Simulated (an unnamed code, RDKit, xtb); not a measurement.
**Isomers of CH8FNSi2, a sample narrowed down**

Which of a sample of isomers of CH8FNSi2 is the most stable in the gas at 298.15 K, and what are its properties? The sample is small against all isomers, and the most stable one of this formula need not be in it.

Plan: many cheap relaxations first (GFN2-xTB), then density-functional screening, relaxation at B3LYP-D3(BJ)/def2-SVP, vibrations (at GFN2-xTB) and a final energy. The numbers are computed, not measured.

## Step 1: Possible bonding patterns

Isomers were taken from a list of plausible structures; this is a sample, not all of them. That gives 3 candidates.

Candidates are built by distance geometry, with a force field where one applies, in up to four conformers (letters a to d).

## Step 2: First filter: tight binding

All 10 starts are relaxed the same way. One of them, c453a (taken from a list of positional isomers, embedded by distance geometry and MMFF94), in full:

Contents of start.xyz:

```xyz
13
c453a
C     -2.550730     0.788407     0.036051
F     -2.022975    -1.728009    -1.027331
N      0.025446    -0.642357     0.331828
Si    -1.705863    -0.787699     0.258965
Si     0.533639    -0.248192     1.851605
H     -2.431405     1.424010     0.915056
H     -2.236596     1.315679    -0.851993
H     -3.634897     0.634652    -0.089075
H     -2.166139    -1.519239     1.441852
H      0.370314    -1.518304     0.004590
H     -0.089378     1.027888     2.323502
H      1.996652    -0.100744     1.757324
H      0.241562    -1.357776     2.791330
```

The run is started by

```sh
$ xtb start.xyz --gfn 2 --opt
```

Output, cut to the lines that bear on the results:

```text
* xtb version 6.7.1
[...]
          :  # basis functions                  40          :
[...]
          :  # electrons                        32          :
[...]
          :  Hamiltonian                  GFN2-xTB          :
[...]
          :  net charge                          0          :
          :  unpaired electrons                  0          :
[...]
   *** convergence criteria satisfied after 13 iterations ***
[...]
   *** GEOMETRY OPTIMIZATION CONVERGED AFTER 23 ITERATIONS ***
[...]
   *** convergence criteria satisfied after 3 iterations ***
[...]
         ::                     SUMMARY                     ::
         :::::::::::::::::::::::::::::::::::::::::::::::::::::
         :: total energy             -17.443205413012 Eh    ::
         :: gradient norm              0.000214063872 Eh/a0 ::
         :: HOMO-LUMO gap              5.397748269163 eV    ::
         ::.................................................::
         :: SCC energy               -17.605920717529 Eh    ::
         :: -> isotropic ES            0.052747499025 Eh    ::
         :: -> anisotropic ES          0.004838196986 Eh    ::
         :: -> anisotropic XC          0.003164562810 Eh    ::
         :: -> dispersion             -0.008407347856 Eh    ::
         :: repulsion energy           0.162715304517 Eh    ::
         :: add. restraining           0.000000000000 Eh    ::
         :: total charge              -0.000000000000 e     ::
         :::::::::::::::::::::::::::::::::::::::::::::::::::::
[...]
        16        2.0000           -0.3837673             -10.4428 (HOMO)
        17                         -0.1854037              -5.0451 (LUMO)
[...]
     #   Z          covCN         q      C6AA      α(0)
     1   6 C        3.652    -0.204    24.891     7.165
     2   9 F        0.705    -0.292    12.247     4.132
     3   7 N        2.500    -0.440    31.560     8.343
     4  14 Si       3.405     0.577   104.336    20.085
     5  14 Si       3.657     0.482    97.902    18.967
     6   1 H        0.925     0.026     2.643     2.542
     7   1 H        0.925     0.046     2.372     2.408
     8   1 H        0.925     0.033     2.540     2.492
     9   1 H        0.919    -0.075     4.762     3.413
    10   1 H        0.863     0.157     1.357     1.824
    11   1 H        0.919    -0.103     5.675     3.726
    12   1 H        0.918    -0.101     5.585     3.696
    13   1 H        0.917    -0.106     5.775     3.759
[...]
     #   Z sym  total        # sym  WBO       # sym  WBO       # sym  WBO
 ---------------------------------------------------------------------------
     1   6 C    3.983 --     6 H    0.994     8 H    0.992     7 H    0.982
                             4 Si   0.900
     2   9 F    1.155 --     4 Si   1.049
     3   7 N    3.291 --     4 Si   1.084     5 Si   1.047    10 H    0.961
     4  14 Si   3.942 --     3 N    1.084     2 F    1.049     1 C    0.900
                             9 H    0.873
     5  14 Si   3.743 --     3 N    1.047    11 H    0.896    12 H    0.893
                            13 H    0.889
     6   1 H    0.999 --     1 C    0.994
     7   1 H    0.998 --     1 C    0.982
     8   1 H    0.999 --     1 C    0.992
     9   1 H    0.994 --     4 Si   0.873
    10   1 H    0.975 --     3 N    0.961
[...]
molecular dipole:
                 x           y           z       tot (Debye)
 q only:        0.211       0.169       0.677
   full:        0.115       0.262       0.622       1.742
molecular quadrupole (traceless):
[...]
          | TOTAL ENERGY              -17.443205413012 Eh   |
          | GRADIENT NORM               0.000214063872 Eh/α |
          | HOMO-LUMO GAP               5.397748269163 eV   |
           -------------------------------------------------
[...]
```

## Step 3: Distinct minima at GFN2-xTB

10 of the 10 relaxations converged. 10 distinct structures remain:

| label | start | SMILES after | spin | energy (kcal/mol) |
| --- | --- | --- | --- | --- |
| c288c | drawn | CN([SiH3])[SiH2]F | singlet | 0.0 |
| c288a | drawn | CN([SiH3])[SiH2]F | singlet | 0.5 |
| c288b | drawn | CN([SiH3])[SiH2]F | singlet | 0.8 |
| c751d | drawn | C[SiH2]N[SiH2]F | singlet | 2.0 |
| c751a | drawn | C[SiH2]N[SiH2]F | singlet | 2.2 |
| c751b | drawn | C[SiH2]N[SiH2]F | singlet | 2.4 |
| c751c | drawn | C[SiH2]N[SiH2]F | singlet | 2.6 |
| c453a | drawn | C[Si@@H](F)N[SiH3] | singlet | 4.0 |
| c453b | drawn | C[Si@@H](F)N[SiH3] | singlet | 4.1 |
| c453c | drawn | C[Si@@H](F)N[SiH3] | singlet | 4.8 |

## Step 4: Single points on the low minima

A choice of the minima (the low ones first, few conformers of a pattern, up to a cap) and the lowest that fell apart get a single point at r2SCAN-D4/def2-SVP on the tight-binding geometry, and one at HF/STO-3G for comparison. The lowest singlets are also tried as triplets at the same geometry (label ending in t). Within 40 kcal/mol but not screened, among others: c288b, c751b, c751c, c453c. The first, c288c:

Contents of input.yaml:

```yaml
crystal:
  periodic: [false, false, false]
  atoms:
    - {symbol: C, position_ang: [-0.893754, 0.568524, -0.120721]}
    - {symbol: F, position_ang: [2.060667, -1.585819, 1.511271]}
    - {symbol: N, position_ang: [0.124794, 0.129050, 0.814657]}
    - {symbol: Si, position_ang: [0.345380, 1.139910, 2.220658]}
    - {symbol: Si, position_ang: [1.206030, -1.086334, 0.248069]}
    - {symbol: H, position_ang: [-0.527663, 1.377508, -0.760285]}
    - {symbol: H, position_ang: [-1.766445, 0.933578, 0.420077]}
    - {symbol: H, position_ang: [-1.203450, -0.255593, -0.762451]}
    - {symbol: H, position_ang: [0.825999, 2.468195, 1.807720]}
    - {symbol: H, position_ang: [1.298188, 0.475140, 3.093996]}
    - {symbol: H, position_ang: [-0.984525, 1.274845, 2.824764]}
    - {symbol: H, position_ang: [0.437625, -2.237783, -0.205988]}
    - {symbol: H, position_ang: [2.202772, -0.612669, -0.706404]}
basis:
  gaussian:
    orbitals: def2-SVP
hamiltonian:
  xc: {name: r2SCAN}
  dispersion: d4
scf:
  lower_state_search: "off"
output: {orbitals: {seedname: orbitals}}
```

The run is started by

```sh
$ dft run input.yaml --threads 2 --pin off --max-ram 5220MiB --events-out events.jsonl --progress --plain --runs-dir runs
```

Output, cut to the lines that bear on the results:

```text
Warning: RAYON_NUM_THREADS=2 ignored (pool sized by the plan → 2); use --threads N
Functional definition: r2SCAN
  name "r2SCAN"
[...]
1334 factors; their error is unknown
[...]
mean field -21118.46124906 eV, -776.0891362959 hartree, gradient 3.7e-6 eV, S^2 0.000000; 0 other end points of the search recorded, 0 dependent functions left out
reference -21118.46126028 eV, -776.0891367083 hartree; 29, 29 occupied and 89, 89 virtual orbitals, 1334 factors
Total energy: -21118.53733897 eV, -776.0919325484 hartree
Checks for a lower state left out: stability, starts, cluster_reference, orbital_swaps, neighbouring_geometries, increment
```

It took 3.3 s on 2 threads of AMD EPYC 7R43 (Zen 3), shared host; peak memory 0.16 GiB.

Relative energies in kcal/mol, each column from its lowest structure that stays in one piece:

| label | SMILES | spin | GFN2-xTB | HF/STO-3G | r2SCAN-D4/def2-SVP |
| --- | --- | --- | --- | --- | --- |
| c453b | C[Si@@H](F)N[SiH3] | singlet | 4.1 | 0.0 | 0.0 |
| c453a | C[Si@@H](F)N[SiH3] | singlet | 4.0 | 0.6 | 0.1 |
| c751d | C[SiH2]N[SiH2]F | singlet | 2.0 | 2.8 | 3.0 |
| c751a | C[SiH2]N[SiH2]F | singlet | 2.2 | 2.6 | 3.8 |
| c288a | CN([SiH3])[SiH2]F | singlet | 0.5 | 17.1 | 20.8 |
| c288c | CN([SiH3])[SiH2]F | singlet | 0.0 | 17.5 | 21.9 |
| c453bt | C[Si@@H](F)N[SiH3] | triplet | – | – | 140.8 |
| c751dt | C[SiH2]N[SiH2]F | triplet | – | – | 140.9 |

Measured from c453b, GFN2-xTB misplaces c288c by 26 kcal/mol against r2SCAN-D4/def2-SVP, so minima dropped on its energies alone could hide the lowest isomer.

## Step 5: Refinement at B3LYP-D3(BJ)/def2-SVP

3 candidates are relaxed at B3LYP-D3(BJ)/def2-SVP (chosen among the lowest in one piece, one conformer a pattern). The first, c453b:

Contents of input.yaml:

```yaml
crystal:
  periodic: [false, false, false]
  atoms:
    - {symbol: C, position_ang: [-0.538453, 0.319082, 1.873734]}
    - {symbol: F, position_ang: [-0.473363, -0.249506, -0.922948]}
    - {symbol: "N", position_ang: [1.713409, -0.949661, 0.432638]}
    - {symbol: Si, position_ang: [-0.004304, -0.857491, 0.496634]}
    - {symbol: Si, position_ang: [2.711072, -1.535436, -0.865245]}
    - {symbol: H, position_ang: [-0.311431, -0.082243, 2.855773]}
    - {symbol: H, position_ang: [-0.048326, 1.284224, 1.787683]}
    - {symbol: H, position_ang: [-1.608945, 0.489568, 1.830436]}
    - {symbol: H, position_ang: [-0.663910, -2.157897, 0.531505]}
    - {symbol: H, position_ang: [2.186730, -0.797654, 1.306772]}
    - {symbol: H, position_ang: [2.539697, -2.985243, -1.018077]}
    - {symbol: H, position_ang: [2.326626, -0.845791, -2.091605]}
    - {symbol: H, position_ang: [4.078637, -1.215567, -0.451045]}
basis:
  gaussian: {orbitals: def2-SVP}
hamiltonian: {xc: {name: B3LYP}, dispersion: d3bj}
scf: {lower_state_search: off}
relax: {f_tol: 0.006}
```

The run is started by

```sh
$ dft run input.yaml --threads 2 --pin off --max-ram 5220MiB --events-out events.jsonl --progress --plain --runs-dir runs
```

Output:

```text
Warning: RAYON_NUM_THREADS=2 ignored (pool sized by the plan → 2); use --threads N
The last accepted step is kept in runs//last_step.txt (removed where the run ends without a failure and the disk answers)
Functional definition: B3LYP
  name "B3LYP"
  parameter a0 = 0.2
  parameter ax = 0.72
  parameter ac = 0.81
  exchange = (1 - a0 - ax)*slater_x + ax*b88_x + a0*exact_x
  correlation = (1 - ac)*vwn_rpa_c + ac*lyp_c
these checks for a lower state are left out or cut short: stability, starts, cluster_reference, orbital_swaps, neighbouring_geometries, increment
1239 factors; integrals over basis functions are off by at most 6.3e-4 eV
mean field evaluation 1: about -21113.9570 eV, gradient 7.3e1 eV
mean field evaluation 2: about -21102.7062 eV, gradient 9.9e1 eV
mean field evaluation 4: about -21124.6922 eV, gradient 5.1e0 eV
mean field evaluation 8: about -21124.7577 eV, gradient 6.1e-2 eV
mean field evaluation 16: about -21124.7577 eV, gradient 5.2e-6 eV
mean field -21124.75770785 eV, -776.3205268885 hartree, gradient 5.2e-6 eV, S^2 0.000000; 0 other end points of the search recorded, 0 dependent functions left out
the calculation of the forces begins
reference -21124.75800057 eV, -776.3205376456 hartree; 29, 29 occupied and 89, 89 virtual orbitals, 1239 factors
relax step   1: F+E_penalty+E_count = -21125.26451938 eV  Δ(F+E_penalty+E_count) = +0.000e0 eV  max|allowed force component| = 7.077e-1 eV/Å  Δτ_max = 0.0000 Å  (14 SCF iters, accepted)
these checks for a lower state are left out or cut short: stability, starts, cluster_reference, orbital_swaps, neighbouring_geometries, increment
1239 factors; integrals over basis functions are off by at most 6.9e-4 eV
mean field -21124.85582874 eV, -776.3241327645 hartree, gradient 2.8e-6 eV, S^2 0.000000; 0 other end points of the search recorded, 0 dependent functions left out
the calculation of the forces begins
reference -21124.85612311 eV, -776.3241435825 hartree; 29, 29 occupied and 89, 89 virtual orbitals, 1239 factors
relax step   2: F+E_penalty+E_count = -21125.35847007 eV  Δ(F+E_penalty+E_count) = -9.395e-2 eV  max|allowed force component| = 4.387e-1 eV/Å  Δτ_max = 0.0722 Å  (19 SCF iters, accepted)
these checks for a lower state are left out or cut short: stability, starts, cluster_reference, orbital_swaps, neighbouring_geometries, increment
1239 factors; integrals over basis functions are off by at most 7.1e-4 eV
mean field -21124.86515369 eV, -776.3244754503 hartree, gradient 2.7e-6 eV, S^2 0.000000; 0 other end points of the search recorded, 0 dependent functions left out
the calculation of the forces begins
reference -21124.86544828 eV, -776.3244862762 hartree; 29, 29 occupied and 89, 89 virtual orbitals, 1239 factors
relax step   3: F+E_penalty+E_count = -21125.36724090 eV  Δ(F+E_penalty+E_count) = -8.771e-3 eV  max|allowed force component| = 1.711e-1 eV/Å  Δτ_max = 0.0289 Å  (19 SCF iters, accepted)
[... from here on, the SCF cycles and remarks between the steps are left out ...]
relax step   4: F+E_penalty+E_count = -21125.37280229 eV  Δ(F+E_penalty+E_count) = -5.561e-3 eV  max|allowed force component| = 2.066e-1 eV/Å  Δτ_max = 0.1059 Å  (18 SCF iters, accepted)
relax step   5: F+E_penalty+E_count = -21125.38236769 eV  Δ(F+E_penalty+E_count) = -9.565e-3 eV  max|allowed force component| = 1.494e-1 eV/Å  Δτ_max = 0.1537 Å  (19 SCF iters, accepted)
relax step   6: F+E_penalty+E_count = -21125.38408752 eV  Δ(F+E_penalty+E_count) = -1.720e-3 eV  max|allowed force component| = 6.302e-1 eV/Å  Δτ_max = 0.1919 Å  (19 SCF iters, accepted)
relax step   7: F+E_penalty+E_count = -21125.41229096 eV  Δ(F+E_penalty+E_count) = -2.820e-2 eV  max|allowed force component| = 1.543e-1 eV/Å  Δτ_max = 0.2000 Å  (17 SCF iters, accepted)
relax step   8: F+E_penalty+E_count = -21125.42831326 eV  Δ(F+E_penalty+E_count) = -1.602e-2 eV  max|allowed force component| = 2.142e-1 eV/Å  Δτ_max = 0.1985 Å  (17 SCF iters, accepted)
relax step   9: F+E_penalty+E_count = -21125.43886470 eV  Δ(F+E_penalty+E_count) = -1.055e-2 eV  max|allowed force component| = 3.506e-1 eV/Å  Δτ_max = 0.1955 Å  (18 SCF iters, accepted)
relax step  10: F+E_penalty+E_count = -21125.44511923 eV  Δ(F+E_penalty+E_count) = -6.255e-3 eV  max|allowed force component| = 3.429e-1 eV/Å  Δτ_max = 0.1212 Å  (17 SCF iters, accepted)
relax step  11: F+E_penalty+E_count = -21125.45473093 eV  Δ(F+E_penalty+E_count) = -9.612e-3 eV  max|allowed force component| = 1.090e-1 eV/Å  Δτ_max = 0.1083 Å  (18 SCF iters, accepted)
relax step  12: F+E_penalty+E_count = -21125.45814383 eV  Δ(F+E_penalty+E_count) = -3.413e-3 eV  max|allowed force component| = 5.091e-2 eV/Å  Δτ_max = 0.0762 Å  (18 SCF iters, accepted)
relax step  13: F+E_penalty+E_count = -21125.45917870 eV  Δ(F+E_penalty+E_count) = -1.035e-3 eV  max|allowed force component| = 9.969e-2 eV/Å  Δτ_max = 0.1236 Å  (17 SCF iters, accepted)
relax step  14: F+E_penalty+E_count = -21125.46024409 eV  Δ(F+E_penalty+E_count) = -1.065e-3 eV  max|allowed force component| = 5.293e-2 eV/Å  Δτ_max = 0.0124 Å  (14 SCF iters, accepted)
relax step  15: F+E_penalty+E_count = -21125.46076286 eV  Δ(F+E_penalty+E_count) = -5.188e-4 eV  max|allowed force component| = 1.314e-2 eV/Å  Δτ_max = 0.0316 Å  (19 SCF iters, accepted)
relax step  16: F+E_penalty+E_count = -21125.46105930 eV  Δ(F+E_penalty+E_count) = -2.964e-4 eV  max|allowed force component| = 2.228e-2 eV/Å  Δτ_max = 0.0478 Å  (18 SCF iters, accepted)
relax step  17: F+E_penalty+E_count = -21125.46119367 eV  Δ(F+E_penalty+E_count) = -1.344e-4 eV  max|allowed force component| = 2.538e-2 eV/Å  Δτ_max = 0.0397 Å  (18 SCF iters, accepted)
relax step  18: F+E_penalty+E_count = -21125.46129396 eV  Δ(F+E_penalty+E_count) = -1.003e-4 eV  max|allowed force component| = 1.631e-2 eV/Å  Δτ_max = 0.0149 Å  (13 SCF iters, accepted)
relax step  19: F+E_penalty+E_count = -21125.46136020 eV  Δ(F+E_penalty+E_count) = -6.624e-5 eV  max|allowed force component| = 7.289e-3 eV/Å  Δτ_max = 0.0080 Å  (13 SCF iters, accepted)
relax step  20: F+E_penalty+E_count = -21125.46137669 eV  Δ(F+E_penalty+E_count) = -1.649e-5 eV  max|allowed force component| = 6.584e-3 eV/Å  Δτ_max = 0.0068 Å  (13 SCF iters, accepted)
these checks for a lower state are left out or cut short: stability, starts, cluster_reference, orbital_swaps, neighbouring_geometries, increment
1239 factors; integrals over basis functions are off by at most 6.6e-4 eV
mean field -21124.95921907 eV, -776.3279322893 hartree, gradient 2.4e-6 eV, S^2 0.000000; 0 other end points of the search recorded, 0 dependent functions left out
the calculation of the forces begins
reference -21124.95950990 eV, -776.3279429768 hartree; 29, 29 occupied and 89, 89 virtual orbitals, 1239 factors
relax step  21: F+E_penalty+E_count = -21125.46138602 eV  Δ(F+E_penalty+E_count) = -9.328e-6 eV  max|allowed force component| = 4.870e-3 eV/Å  Δτ_max = 0.0039 Å  (12 SCF iters, accepted)
Total energy: -21125.46167685 eV, -776.3463972719 hartree
Atom 0 at    -0.513208     0.158702     1.991530 Å, force    -0.001185    -0.001314    -0.001192 eV/Å
Atom 1 at    -0.894245    -0.061606    -0.787951 Å, force     0.001228    -0.001609     0.000694 eV/Å
Atom 2 at     1.666238    -0.586849     0.144023 Å, force    -0.004870     0.001172     0.002183 eV/Å
Atom 3 at    -0.032092    -0.737695     0.428886 Å, force    -0.000489     0.001474    -0.002009 eV/Å
Atom 4 at     2.729668    -1.640542    -0.761012 Å, force     0.000031     0.003566     0.001940 eV/Å
Atom 5 at    -0.018063    -0.285730     2.869374 Å, force     0.000924    -0.000870     0.001380 eV/Å
Atom 6 at    -0.226058     1.221865     1.936043 Å, force     0.000453     0.001754    -0.000056 eV/Å
Atom 7 at    -1.602524     0.116288     2.148921 Å, force    -0.000468     0.000090     0.000275 eV/Å
Atom 8 at    -0.377633    -2.179602     0.423415 Å, force    -0.000825    -0.000616     0.000269 eV/Å
Atom 9 at     2.072719     0.300979     0.436221 Å, force     0.003942    -0.000660    -0.001019 eV/Å
Atom 10 at     1.975852    -2.895747    -1.026980 Å, force    -0.001935    -0.002951    -0.001329 eV/Å
Atom 11 at     3.164665    -1.043895    -2.059527 Å, force     0.000702    -0.000018    -0.001294 eV/Å
Atom 12 at     3.962121    -1.949782     0.023311 Å, force     0.002492    -0.000017     0.000160 eV/Å
Dipole moment:     0.204760     0.119864     0.363877 e Å
Checks for a lower state left out: stability, starts, cluster_reference, orbital_swaps, neighbouring_geometries, increment
```

It took 76 s on 2 threads of AMD EPYC 7R43 (Zen 3), shared host; peak memory 0.25 GiB.

Energy change by step (eV): 0.0000, -0.0940, -0.1027, -0.1083, -0.1178, -0.1196, -0.1478, -0.1638, -0.1743, -0.1806, -0.1902, -0.1936, -0.1947, -0.1957, -0.1962, -0.1965, -0.1967, -0.1968, -0.1968, -0.1969, -0.1969.

After the run. Bond lengths: C1–Si4 1.865 Å, F2–Si4 1.637 Å, N3–Si4 1.729 Å, N3–Si5 1.749 Å, C1–H6 1.101 Å, C1–H7 1.103 Å, C1–H8 1.101 Å, Si4–H9 1.483 Å, N3–H10 1.019 Å, Si5–H11 1.488 Å, Si5–H12 1.494 Å, Si5–H13 1.493 Å. Some angles: C1–Si4–F2 106.8°, C1–Si4–N3 110.5°, F2–Si4–N3 111.0°, Si4–N3–Si5 129.0°, C1–Si4–H9 114.2°, F2–Si4–H9 106.0°, N3–Si4–H9 108.3°, Si4–C1–H6 111.0°, Si4–C1–H7 110.7°, Si4–C1–H8 110.9°.

## Step 6: The relaxed candidates

| label | spin | r2SCAN-D4/def2-SVP (kcal/mol) | B3LYP-D3(BJ)/def2-SVP, relaxed (kcal/mol) | time |
| --- | --- | --- | --- | --- |
| c453b | singlet | 0.0 | 0.0 | 76 s |
| c751d | singlet | 3.0 | 1.4 | 2.2 min |
| c288a | singlet | 20.8 | 18.8 | 2 min |

c453b: Bond lengths: C1–Si4 1.865 Å, F2–Si4 1.637 Å, N3–Si4 1.729 Å, N3–Si5 1.749 Å, C1–H6 1.101 Å, C1–H7 1.103 Å, C1–H8 1.101 Å, Si4–H9 1.483 Å, N3–H10 1.019 Å, Si5–H11 1.488 Å, Si5–H12 1.494 Å, Si5–H13 1.493 Å. Some angles: C1–Si4–F2 106.8°, C1–Si4–N3 110.5°, F2–Si4–N3 111.0°, Si4–N3–Si5 129.0°, C1–Si4–H9 114.2°, F2–Si4–H9 106.0°, N3–Si4–H9 108.3°, Si4–C1–H6 111.0°, Si4–C1–H7 110.7°, Si4–C1–H8 110.9°.

c751d: Bond lengths: C1–Si4 1.877 Å, N3–Si4 1.759 Å, F2–Si5 1.634 Å, N3–Si5 1.721 Å, C1–H6 1.102 Å, C1–H7 1.101 Å, C1–H8 1.102 Å, Si4–H9 1.495 Å, Si4–H10 1.494 Å, N3–H11 1.018 Å, Si5–H12 1.482 Å, Si5–H13 1.485 Å. Some angles: C1–Si4–N3 108.3°, Si4–N3–Si5 128.3°, F2–Si5–N3 111.6°, C1–Si4–H9 110.4°, C1–Si4–H10 110.7°, N3–Si4–H9 110.9°, N3–Si4–H10 109.5°, Si4–C1–H6 110.7°, Si4–C1–H7 111.4°, Si4–C1–H8 110.3°.

c288a: Bond lengths: C1–N3 1.470 Å, N3–Si4 1.757 Å, F2–Si5 1.633 Å, N3–Si5 1.726 Å, C1–H6 1.105 Å, C1–H7 1.104 Å, C1–H8 1.102 Å, Si4–H9 1.487 Å, Si4–H10 1.494 Å, Si4–H11 1.493 Å, Si5–H12 1.481 Å, Si5–H13 1.485 Å. Some angles: C1–N3–Si4 116.3°, C1–N3–Si5 118.9°, Si4–N3–Si5 124.4°, F2–Si5–N3 112.3°, N3–C1–H6 112.3°, N3–C1–H7 111.0°, N3–C1–H8 110.8°, N3–Si4–H9 108.2°, N3–Si4–H10 111.4°, N3–Si4–H11 109.6°.

[end of part 1 of 2]
